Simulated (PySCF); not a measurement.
# C2H7BCl2Si: core binding energies at several levels of theory, part 2 of 4

PySCF 2.14.0. Atoms count from 0.

## Step 4: Core-electron binding energies: B3LYP, X2C

The job: settings as JSON, then the geometry in Å.

```
{"job": {"kind": "xps", "xc": "B3LYP"}, "charge": 0, "multiplicity": 1}
C     -0.831274     0.564004    -1.078049
C     -0.236340    -0.659318    -0.387281
Si     1.333137    -0.307858     0.617693
B      2.694377     0.523975    -0.626178
Cl     3.736858    -0.483106    -1.609149
Cl     2.783231     2.259307    -0.850582
H     -1.754804     0.311645    -1.622516
H     -1.082260     1.356589    -0.355284
H     -0.132477     1.004314    -1.806872
H     -0.970017    -1.112441     0.301463
H      0.011768    -1.443462    -1.123017
H      1.022891     0.630421     1.743063
H      1.864558    -1.586086     1.187108
```

With the program's defaults for keys left out, this is: delta-SCF UKS B3LYP, pcX-2 on the ionised atom, pcseg-1 elsewhere, spin-free X2C.

What it wrote:

```text
ground state, core basis on atom 0 (C), 162 functions
  cycle   1  E = -1318.31148264  |g| = 4.17e-01
  cycle   2  E = -1318.26776814  |g| = 5.76e-01
  cycle   3  E = -1318.36021469  |g| = 4.98e-02
  cycle   4  E = -1318.36084769  |g| = 2.35e-02
  cycle   5  E = -1318.36099520  |g| = 6.20e-03
  cycle   6  E = -1318.36100502  |g| = 1.35e-03
  cycle   7  E = -1318.36100485  |g| = 3.68e-04
  E(ground) = -1318.36033229 Eh
hole in C 1s of atom 0
  cycle   1  E = -1307.11653466  |g| = 1.51e+00
  cycle   2  E = -1306.67526074  |g| = 1.68e+00
  cycle   3  E = -1307.64459609  |g| = 2.48e-01
  cycle   4  E = -1307.66911035  |g| = 3.45e-02
  cycle   5  E = -1307.66963170  |g| = 1.20e-02
  cycle   6  E = -1307.66971230  |g| = 4.94e-03
  cycle   7  E = -1307.66972693  |g| = 1.42e-03
  cycle   8  E = -1307.66972820  |g| = 6.47e-04
  cycle   9  E = -1307.66972977  |g| = 3.16e-04
  E(ion) = -1307.66906129 Eh   <S^2> = 0.7599   hole on atom = 1.000   binding energy = 290.924 eV
ground state, core basis on atom 1 (C), 162 functions
  cycle   1  E = -1318.36125329  |g| = 4.18e-02
  cycle   2  E = -1318.36122783  |g| = 1.63e-02
  cycle   3  E = -1318.36123032  |g| = 1.57e-02
  cycle   4  E = -1318.36129343  |g| = 6.35e-04
  cycle   5  E = -1318.36129353  |g| = 1.71e-04
  E(ground) = -1318.36082709 Eh
hole in C 1s of atom 1
  cycle   1  E = -1307.11752361  |g| = 1.52e+00
  cycle   2  E = -1306.54011480  |g| = 1.78e+00
  cycle   3  E = -1307.66067392  |g| = 2.61e-01
  cycle   4  E = -1307.68853048  |g| = 4.77e-02
  cycle   5  E = -1307.68952870  |g| = 1.33e-02
  cycle   6  E = -1307.68961875  |g| = 3.47e-03
  cycle   7  E = -1307.68962618  |g| = 1.47e-03
  cycle   8  E = -1307.68962807  |g| = 8.06e-04
  cycle   9  E = -1307.68962871  |g| = 3.57e-04
  E(ion) = -1307.68904553 Eh   <S^2> = 0.7603   hole on atom = 1.000   binding energy = 290.394 eV
ground state, core basis on atom 2 (Si), 173 functions
  cycle   1  E = -1318.42689051  |g| = 1.63e-01
  cycle   2  E = -1318.42696550  |g| = 3.44e-02
  cycle   3  E = -1318.42699218  |g| = 2.16e-02
  cycle   4  E = -1318.42706941  |g| = 6.26e-03
  cycle   5  E = -1318.42707841  |g| = 6.28e-04
  cycle   6  E = -1318.42708102  |g| = 1.12e-04
  E(ground) = -1318.42646344 Eh
hole in Si 1s of atom 2
  cycle   1  E = -1249.54643032  |g| = 4.39e+00
  cycle   2  E = -1249.83487495  |g| = 2.03e+00
  cycle   3  E = -1250.40929966  |g| = 6.27e-01
  cycle   4  E = -1250.58556951  |g| = 2.82e-01
  cycle   5  E = -1250.62830549  |g| = 9.66e-02
  cycle   6  E = -1250.63371067  |g| = 1.25e-02
  cycle   7  E = -1250.63378797  |g| = 5.32e-03
  cycle   8  E = -1250.63380317  |g| = 1.11e-03
  cycle   9  E = -1250.63380311  |g| = 2.56e-04
  E(ion) = -1250.63324879 Eh   <S^2> = 0.7519   hole on atom = 1.000   binding energy = 1844.747 eV
hole in Si 2p of atom 2
  cycle   1  E = -1314.17415663  |g| = 1.23e+00
  cycle   2  E = -1314.13818781  |g| = 1.03e+00
  cycle   3  E = -1314.48094245  |g| = 2.16e-01
  cycle   4  E = -1314.50456851  |g| = 1.03e-01
  cycle   5  E = -1314.51030323  |g| = 3.10e-02
  cycle   6  E = -1314.51087702  |g| = 4.42e-03
  cycle   7  E = -1314.51088716  |g| = 1.18e-03
  cycle   8  E = -1314.51088847  |g| = 5.22e-04
  cycle   9  E = -1314.51088970  |g| = 1.54e-04
  E(ion) = -1314.51030970 Eh   <S^2> = 0.7525   hole on atom = 1.002   binding energy = 106.564 eV
  2p3/2 = 106.367 eV   2p1/2 = 106.986 eV
ground state, core basis on atom 3 (B), 162 functions
  cycle   1  E = -1318.35647479  |g| = 4.07e-02
  cycle   2  E = -1318.35622952  |g| = 3.93e-02
  cycle   3  E = -1318.35665805  |g| = 1.25e-02
  cycle   4  E = -1318.35670482  |g| = 1.68e-03
  cycle   5  E = -1318.35670415  |g| = 1.54e-04
  E(ground) = -1318.35635714 Eh
hole in B 1s of atom 3
  cycle   1  E = -1310.63343362  |g| = 1.18e+00
  cycle   2  E = -1308.28762011  |g| = 2.25e+00
  cycle   3  E = -1310.96117249  |g| = 4.18e-01
  cycle   4  E = -1311.03363662  |g| = 2.65e-01
  cycle   5  E = -1311.07126155  |g| = 1.27e-01
  cycle   6  E = -1310.86448089  |g| = 9.42e-01
  cycle   7  E = -1311.03936695  |g| = 4.59e-01
  cycle   8  E = -1310.90508176  |g| = 8.55e-01
  cycle   9  E = -1311.04939609  |g| = 3.98e-01
  cycle  10  E = -1311.06082050  |g| = 3.14e-01
  cycle  11  E = -1311.07779941  |g| = 1.29e-01
  cycle  12  E = -1311.07609681  |g| = 9.67e-02
  cycle  13  E = -1311.07510635  |g| = 4.06e-02
  cycle  14  E = -1311.07520315  |g| = 3.53e-02
  cycle  15  E = -1311.07514197  |g| = 3.63e-02
  cycle  16  E = -1311.07519442  |g| = 3.70e-02
  cycle  17  E = -1311.07492953  |g| = 4.06e-02
  cycle  18  E = -1311.03759490  |g| = 4.19e-01
  cycle  19  E = -1311.01780267  |g| = 5.04e-01
  cycle  20  E = -1311.07409328  |g| = 1.29e-01
  cycle  21  E = -1310.87328927  |g| = 9.08e-01
  cycle  22  E = -1311.07655596  |g| = 9.92e-02
  cycle  23  E = -1311.01093394  |g| = 5.32e-01
  cycle  24  E = -1311.07481816  |g| = 1.54e-01
  cycle  25  E = -1311.07681065  |g| = 4.39e-02
  cycle  26  E = -1311.06168877  |g| = 2.83e-01
  cycle  27  E = -1311.07686786  |g| = 8.22e-02
  cycle  28  E = -1311.07649533  |g| = 3.69e-02
  cycle  29  E = -1311.07634526  |g| = 1.02e-01
  cycle  30  E = -1311.07592272  |g| = 1.96e-02
  cycle  31  E = -1311.07621357  |g| = 2.55e-02
  cycle  32  E = -1310.72161739  |g| = 1.18e+00
  cycle  33  E = -1311.00782544  |g| = 5.68e-01
  cycle  34  E = -1310.97066184  |g| = 6.82e-01
  cycle  35  E = -1310.81829732  |g| = 1.02e+00
  cycle  36  E = -1310.75695027  |g| = 1.12e+00
  cycle  37  E = -1310.81577264  |g| = 1.02e+00
  cycle  38  E = -1310.87377812  |g| = 9.11e-01
  cycle  39  E = -1310.85440792  |g| = 9.46e-01
  cycle  40  E = -1310.86441185  |g| = 9.25e-01
  cycle  41  E = -1310.86688843  |g| = 9.20e-01
  cycle  42  E = -1311.07498594  |g| = 9.82e-02
  cycle  43  E = -1311.07524531  |g| = 4.46e-02
  cycle  44  E = -1311.08077304  |g| = 7.51e-02
  cycle  45  E = -1310.92458374  |g| = 8.20e-01
  cycle  46  E = -1311.07691254  |g| = 2.09e-01
  cycle  47  E = -1311.07228232  |g| = 2.57e-01
  cycle  48  E = -1311.07817947  |g| = 1.58e-01
  cycle  49  E = -1311.08020485  |g| = 9.82e-02
  cycle  50  E = -1311.07595147  |g| = 3.12e-02
hole again with damping 0.5
  cycle   1  E = -1310.63343362  |g| = 1.18e+00
  cycle   2  E = -1308.28762011  |g| = 2.25e+00
  cycle   3  E = -1309.96472923  |g| = 1.25e+00
  cycle   4  E = -1310.74657116  |g| = 7.99e-01
  cycle   5  E = -1310.90115300  |g| = 5.36e-01
  cycle   6  E = -1309.46849021  |g| = 1.64e+00
  cycle   7  E = -1311.03197386  |g| = 2.59e-01
  cycle   8  E = -1311.06894311  |g| = 1.02e-01
  cycle   9  E = -1311.07515759  |g| = 2.31e-02
  cycle  10  E = -1311.07552450  |g| = 6.74e-03
  cycle  11  E = -1311.07595203  |g| = 1.58e-02
  cycle  12  E = -1311.07593104  |g| = 1.52e-02
  cycle  13  E = -1311.07578716  |g| = 1.45e-02
  cycle  14  E = -1311.07566296  |g| = 1.33e-02
  cycle  15  E = -1311.07557370  |g| = 1.19e-02
  cycle  16  E = -1311.07556840  |g| = 1.14e-02
  cycle  17  E = -1311.07555013  |g| = 1.13e-02
  cycle  18  E = -1311.07551192  |g| = 9.23e-03
  cycle  19  E = -1311.07548947  |g| = 6.23e-03
  cycle  20  E = -1311.07547461  |g| = 7.32e-03
  cycle  21  E = -1311.07547790  |g| = 7.58e-03
  cycle  22  E = -1311.07547552  |g| = 7.98e-03
  cycle  23  E = -1311.07564627  |g| = 9.50e-03
  cycle  24  E = -1311.07560466  |g| = 8.69e-03
  cycle  25  E = -1311.07557677  |g| = 9.53e-03
  cycle  26  E = -1311.07555675  |g| = 9.68e-03
  cycle  27  E = -1311.07556213  |g| = 9.56e-03
  cycle  28  E = -1311.07554053  |g| = 8.94e-03
  cycle  29  E = -1311.07552758  |g| = 4.97e-03
  cycle  30  E = -1311.07555432  |g| = 7.99e-03
  cycle  31  E = -1311.07565775  |g| = 9.78e-03
  cycle  32  E = -1311.07549428  |g| = 5.51e-03
  cycle  33  E = -1311.07549031  |g| = 4.54e-03
  cycle  34  E = -1311.07550678  |g| = 3.79e-03
  cycle  35  E = -1311.07555047  |g| = 5.59e-03
  cycle  36  E = -1311.07551292  |g| = 4.56e-03
  cycle  37  E = -1311.07550830  |g| = 4.62e-03
  cycle  38  E = -1311.07551708  |g| = 4.82e-03
  cycle  39  E = -1311.07550563  |g| = 4.20e-03
  cycle  40  E = -1311.07551711  |g| = 4.59e-03
  cycle  41  E = -1311.07553830  |g| = 5.00e-03
  cycle  42  E = -1311.07555367  |g| = 4.60e-03
  cycle  43  E = -1311.07551135  |g| = 3.48e-03
  cycle  44  E = -1311.07548875  |g| = 3.11e-03
  cycle  45  E = -1311.07550533  |g| = 3.22e-03
  cycle  46  E = -1311.07550895  |g| = 3.94e-03
  cycle  47  E = -1311.07548668  |g| = 4.24e-03
  cycle  48  E = -1311.07548191  |g| = 4.41e-03
  cycle  49  E = -1311.07548913  |g| = 2.69e-03
  cycle  50  E = -1311.07561414  |g| = 4.06e-03
  cycle  51  E = -1311.07550085  |g| = 2.03e-03
  cycle  52  E = -1311.07550841  |g| = 2.41e-03
  cycle  53  E = -1311.07549322  |g| = 1.51e-03
  cycle  54  E = -1311.07549770  |g| = 2.11e-03
  cycle  55  E = -1311.07550832  |g| = 3.06e-03
  cycle  56  E = -1311.07548740  |g| = 1.95e-03
  cycle  57  E = -1311.07549386  |g| = 1.79e-03
  cycle  58  E = -1311.07548232  |g| = 1.47e-03
  cycle  59  E = -1311.07548391  |g| = 1.45e-03
  cycle  60  E = -1311.07549207  |g| = 1.58e-03
  cycle  61  E = -1311.07547981  |g| = 1.09e-03
  cycle  62  E = -1311.07547810  |g| = 8.95e-04
  cycle  63  E = -1311.07548083  |g| = 7.90e-04
  cycle  64  E = -1311.07548474  |g| = 1.03e-03
  cycle  65  E = -1311.07548423  |g| = 1.00e-03
  cycle  66  E = -1311.07548898  |g| = 9.66e-04
  cycle  67  E = -1311.07547963  |g| = 6.41e-04
  cycle  68  E = -1311.07547764  |g| = 3.77e-04
  E(ion) = -1311.07516577 Eh   <S^2> = 0.7792   hole on atom = 1.000   binding energy = 198.131 eV
ground state, core basis on atom 4 (Cl), 173 functions
  cycle   1  E = -1318.54614538  |g| = 2.64e-01
  cycle   2  E = -1318.54630073  |g| = 4.04e-02
  cycle   3  E = -1318.54632142  |g| = 2.34e-02
  cycle   4  E = -1318.54639924  |g| = 6.07e-03
  cycle   5  E = -1318.54641156  |g| = 7.95e-04
  cycle   6  E = -1318.54641219  |g| = 8.23e-05
  E(ground) = -1318.54586321 Eh
hole in Cl 1s of atom 4
  cycle   1  E = -1213.41878544  |g| = 5.52e+00
  cycle   2  E = -1213.84778820  |g| = 2.17e+00
  cycle   3  E = -1214.38517248  |g| = 7.59e-01
  cycle   4  E = -1214.60877503  |g| = 3.15e-01
  cycle   5  E = -1214.66028389  |g| = 1.35e-01
  cycle   6  E = -1214.67023903  |g| = 1.90e-02
  cycle   7  E = -1214.67043106  |g| = 7.38e-03
  cycle   8  E = -1214.67046197  |g| = 8.02e-04
  cycle   9  E = -1214.67046142  |g| = 3.43e-04
  E(ion) = -1214.66977548 Eh   <S^2> = 0.7512   hole on atom = 1.000   binding energy = 2826.612 eV
hole in Cl 2p of atom 4
  cycle   1  E = -1310.48503922  |g| = 1.66e+00
  cycle   2  E = -1310.46576128  |g| = 1.26e+00
  cycle   3  E = -1310.89310534  |g| = 2.93e-01
  cycle   4  E = -1310.93434155  |g| = 1.63e-01
  cycle   5  E = -1310.94968099  |g| = 4.02e-02
  cycle   6  E = -1310.95049535  |g| = 7.08e-03
  cycle   7  E = -1310.95052292  |g| = 1.32e-03
  cycle   8  E = -1310.95052373  |g| = 6.13e-04
  cycle   9  E = -1310.95052458  |g| = 1.80e-04
  E(ion) = -1310.94995634 Eh   <S^2> = 0.7520   hole on atom = 1.001   binding energy = 206.695 eV
  2p3/2 = 206.058 eV   2p1/2 = 207.708 eV
```

It took 2 min on 1 thread of Arm Neoverse V2, shared host; peak memory 0.77 GiB.

Binding energies by hole, beside the orbital energy of the ground state; the difference holds orbital relaxation and, for a density functional, its self-interaction error:

```csv
hole,stands for,environment,ΔSCF (eV; 2p as the shell's mean),−ε (eV),⟨S²⟩
C1s on C0,C0,methyl carbon,290.92,277.1,0.760
C1s on C1,C1,sp3 CH2 bonded to Si,290.39,277.0,0.760
Si1s on Si2,Si2,"silicon bonded to C, B, 2 H",1844.75,1802.7,0.752
Si2p on Si2,Si2,"silicon bonded to C, B, 2 H",106.57,98.6,0.752
B1s on B3,B3,"boron bonded to 2 Cl, Si",198.13,186.5,0.779
Cl1s on Cl4,"Cl4, Cl5",chlorine bonded to B,2826.61,2772.5,0.751
Cl2p on Cl4,"Cl4, Cl5",chlorine bonded to B,206.61,196.7,0.752
```

Each hole run stands for the others of its class of like atoms.

With the spin-orbit splitting: Si2 2p3/2 106.37, 2p1/2 106.99 eV; Cl4 2p3/2 206.06, 2p1/2 207.71 eV. The table gives each 2p level as the mean over the whole 2p shell (two parts 2p3/2, one part 2p1/2), which differs a little from the single hole in the log.

## Step 5: X-ray photoelectron lines: PBE0, X2C

Same as in step 4 but for these lines:

```diff
@@ -1,2 +1,2 @@
-{"job": {"kind": "xps", "xc": "B3LYP"}, "charge": 0, "multiplicity": 1}
+{"job": {"kind": "xps", "xc": "PBE0"}, "charge": 0, "multiplicity": 1}
 C     -0.831274     0.564004    -1.078049
```

Level: delta-SCF UKS PBE0, pcX-2 on the ionised atom, pcseg-1 elsewhere, spin-free X2C.

What it wrote:

```text
ground state, core basis on atom 0 (C), 162 functions
  cycle   1  E = -1317.69553093  |g| = 3.73e-01
  cycle   2  E = -1317.66988661  |g| = 4.84e-01
  cycle   3  E = -1317.73559602  |g| = 4.11e-02
  cycle   4  E = -1317.73601165  |g| = 2.03e-02
  cycle   5  E = -1317.73612451  |g| = 4.69e-03
  cycle   6  E = -1317.73612956  |g| = 9.96e-04
  cycle   7  E = -1317.73613081  |g| = 2.96e-04
  E(ground) = -1317.73591895 Eh
hole in C 1s of atom 0
  cycle   1  E = -1306.51296617  |g| = 1.51e+00
  cycle   2  E = -1306.20280841  |g| = 1.56e+00
  cycle   3  E = -1307.04225002  |g| = 2.37e-01
  cycle   4  E = -1307.06480441  |g| = 3.09e-02
  cycle   5  E = -1307.06523744  |g| = 1.06e-02
  cycle   6  E = -1307.06530391  |g| = 4.56e-03
  cycle   7  E = -1307.06531770  |g| = 1.56e-03
  cycle   8  E = -1307.06531991  |g| = 7.17e-04
  cycle   9  E = -1307.06532089  |g| = 3.06e-04
  E(ion) = -1307.06511453 Eh   <S^2> = 0.7631   hole on atom = 1.000   binding energy = 290.367 eV
ground state, core basis on atom 1 (C), 162 functions
  cycle   1  E = -1317.73698326  |g| = 5.79e-02
  cycle   2  E = -1317.73697232  |g| = 1.39e-02
  cycle   3  E = -1317.73696577  |g| = 1.49e-02
  cycle   4  E = -1317.73702129  |g| = 7.96e-04
  cycle   5  E = -1317.73702132  |g| = 1.34e-04
  E(ground) = -1317.73699549 Eh
hole in C 1s of atom 1
  cycle   1  E = -1306.51123287  |g| = 1.52e+00
  cycle   2  E = -1306.07249138  |g| = 1.66e+00
  cycle   3  E = -1307.05578107  |g| = 2.51e-01
  cycle   4  E = -1307.08206505  |g| = 4.23e-02
  cycle   5  E = -1307.08286769  |g| = 1.10e-02
  cycle   6  E = -1307.08293201  |g| = 3.18e-03
  cycle   7  E = -1307.08294128  |g| = 1.33e-03
  cycle   8  E = -1307.08294420  |g| = 5.28e-04
  cycle   9  E = -1307.08294281  |g| = 1.82e-04
  E(ion) = -1307.08279203 Eh   <S^2> = 0.7637   hole on atom = 1.000   binding energy = 289.916 eV
ground state, core basis on atom 2 (Si), 173 functions
  cycle   1  E = -1317.80153387  |g| = 2.08e-01
  cycle   2  E = -1317.80155864  |g| = 2.82e-02
  cycle   3  E = -1317.80152941  |g| = 2.54e-02
  cycle   4  E = -1317.80167358  |g| = 4.75e-03
  cycle   5  E = -1317.80167628  |g| = 4.27e-04
  E(ground) = -1317.80149490 Eh
hole in Si 1s of atom 2
  cycle   1  E = -1248.95152142  |g| = 4.39e+00
  cycle   2  E = -1249.36611592  |g| = 1.90e+00
  cycle   3  E = -1249.87055174  |g| = 5.46e-01
  cycle   4  E = -1250.00457038  |g| = 2.36e-01
  cycle   5  E = -1250.03508951  |g| = 7.55e-02
  cycle   6  E = -1250.03838078  |g| = 9.39e-03
  cycle   7  E = -1250.03842440  |g| = 3.77e-03
  cycle   8  E = -1250.03843291  |g| = 8.20e-04
  cycle   9  E = -1250.03843288  |g| = 2.30e-04
  E(ion) = -1250.03829136 Eh   <S^2> = 0.7520   hole on atom = 1.000   binding energy = 1843.931 eV
hole in Si 2p of atom 2
  cycle   1  E = -1313.56118449  |g| = 1.23e+00
  cycle   2  E = -1313.58497265  |g| = 9.42e-01
  cycle   3  E = -1313.87315567  |g| = 1.93e-01
  cycle   4  E = -1313.89227282  |g| = 8.75e-02
  cycle   5  E = -1313.89642884  |g| = 2.60e-02
  cycle   6  E = -1313.89683188  |g| = 3.50e-03
  cycle   7  E = -1313.89683974  |g| = 1.07e-03
  cycle   8  E = -1313.89683974  |g| = 4.95e-04
  E(ion) = -1313.89667509 Eh   <S^2> = 0.7530   hole on atom = 1.002   binding energy = 106.256 eV
  2p3/2 = 106.060 eV   2p1/2 = 106.675 eV
ground state, core basis on atom 3 (B), 162 functions
  cycle   1  E = -1317.73330153  |g| = 5.07e-02
  cycle   2  E = -1317.73313039  |g| = 3.55e-02
  cycle   3  E = -1317.73340386  |g| = 1.89e-02
  cycle   4  E = -1317.73350930  |g| = 1.06e-03
  cycle   5  E = -1317.73351078  |g| = 1.03e-04
  E(ground) = -1317.73361834 Eh
hole in B 1s of atom 3
  cycle   1  E = -1310.03143028  |g| = 1.18e+00
  cycle   2  E = -1307.91753635  |g| = 2.13e+00
  cycle   3  E = -1310.35180543  |g| = 4.26e-01
  cycle   4  E = -1310.44501485  |g| = 2.14e-01
  cycle   5  E = -1310.46836041  |g| = 7.06e-02
  cycle   6  E = -1310.47099348  |g| = 1.63e-02
  cycle   7  E = -1310.47119831  |g| = 5.35e-03
  cycle   8  E = -1310.47123829  |g| = 2.41e-03
  cycle   9  E = -1310.47125381  |g| = 1.43e-03
  cycle  10  E = -1310.47126097  |g| = 1.08e-03
  cycle  11  E = -1310.47126178  |g| = 4.56e-04
  E(ion) = -1310.47137581 Eh   <S^2> = 0.7958   hole on atom = 1.000   binding energy = 197.616 eV
ground state, core basis on atom 4 (Cl), 173 functions
  cycle   1  E = -1317.92269742  |g| = 3.24e-01
  cycle   2  E = -1317.92282095  |g| = 3.18e-02
  cycle   3  E = -1317.92282742  |g| = 2.01e-02
  cycle   4  E = -1317.92288511  |g| = 5.48e-03
  cycle   5  E = -1317.92289226  |g| = 8.65e-04
  cycle   6  E = -1317.92289406  |g| = 1.67e-04
  E(ground) = -1317.92262428 Eh
hole in Cl 1s of atom 4
  cycle   1  E = -1212.81666555  |g| = 5.51e+00
  cycle   2  E = -1213.39371336  |g| = 2.03e+00
  cycle   3  E = -1213.87588743  |g| = 6.32e-01
  cycle   4  E = -1214.02606052  |g| = 2.62e-01
  cycle   5  E = -1214.06356784  |g| = 1.01e-01
  cycle   6  E = -1214.06900316  |g| = 1.42e-02
  cycle   7  E = -1214.06911292  |g| = 4.83e-03
  cycle   8  E = -1214.06912617  |g| = 6.05e-04
  cycle   9  E = -1214.06912697  |g| = 2.51e-04
  E(ion) = -1214.06871313 Eh   <S^2> = 0.7512   hole on atom = 1.000   binding energy = 2826.009 eV
hole in Cl 2p of atom 4
  cycle   1  E = -1309.86764051  |g| = 1.66e+00
  cycle   2  E = -1309.94441234  |g| = 1.15e+00
  cycle   3  E = -1310.29377751  |g| = 2.44e-01
  cycle   4  E = -1310.32217850  |g| = 1.35e-01
  cycle   5  E = -1310.33284807  |g| = 3.21e-02
  cycle   6  E = -1310.33337371  |g| = 5.17e-03
  cycle   7  E = -1310.33338893  |g| = 1.01e-03
  cycle   8  E = -1310.33339094  |g| = 4.77e-04
  E(ion) = -1310.33307635 Eh   <S^2> = 0.7523   hole on atom = 1.001   binding energy = 206.522 eV
  2p3/2 = 205.888 eV   2p1/2 = 207.533 eV
```

Run time: 64 s. Hardware: 1 thread of Arm Neoverse V2, shared host; peak memory 0.75 GiB.

Binding energies by hole, beside the orbital energy of the ground state; the difference holds orbital relaxation and, for a density functional, its self-interaction error:

```csv
hole,stands for,environment,ΔSCF (eV; 2p as the shell's mean),−ε (eV),⟨S²⟩
C1s on C0,C0,methyl carbon,290.37,278.4,0.763
C1s on C1,C1,sp3 CH2 bonded to Si,289.92,278.5,0.764
Si1s on Si2,Si2,"silicon bonded to C, B, 2 H",1843.93,1806.5,0.752
Si2p on Si2,Si2,"silicon bonded to C, B, 2 H",106.26,99.4,0.753
B1s on B3,B3,"boron bonded to 2 Cl, Si",197.62,187.5,0.796
Cl1s on Cl4,"Cl4, Cl5",chlorine bonded to B,2826.01,2777.6,0.751
Cl2p on Cl4,"Cl4, Cl5",chlorine bonded to B,206.44,198.0,0.752
```

Each hole run stands for the others of its class of like atoms.

With the spin-orbit splitting: Si2 2p3/2 106.06, 2p1/2 106.68 eV; Cl4 2p3/2 205.89, 2p1/2 207.53 eV. The table gives each 2p level as the mean over the whole 2p shell (two parts 2p3/2, one part 2p1/2), which differs a little from the single hole in the log.

(Part 2 of 4 ends here.)
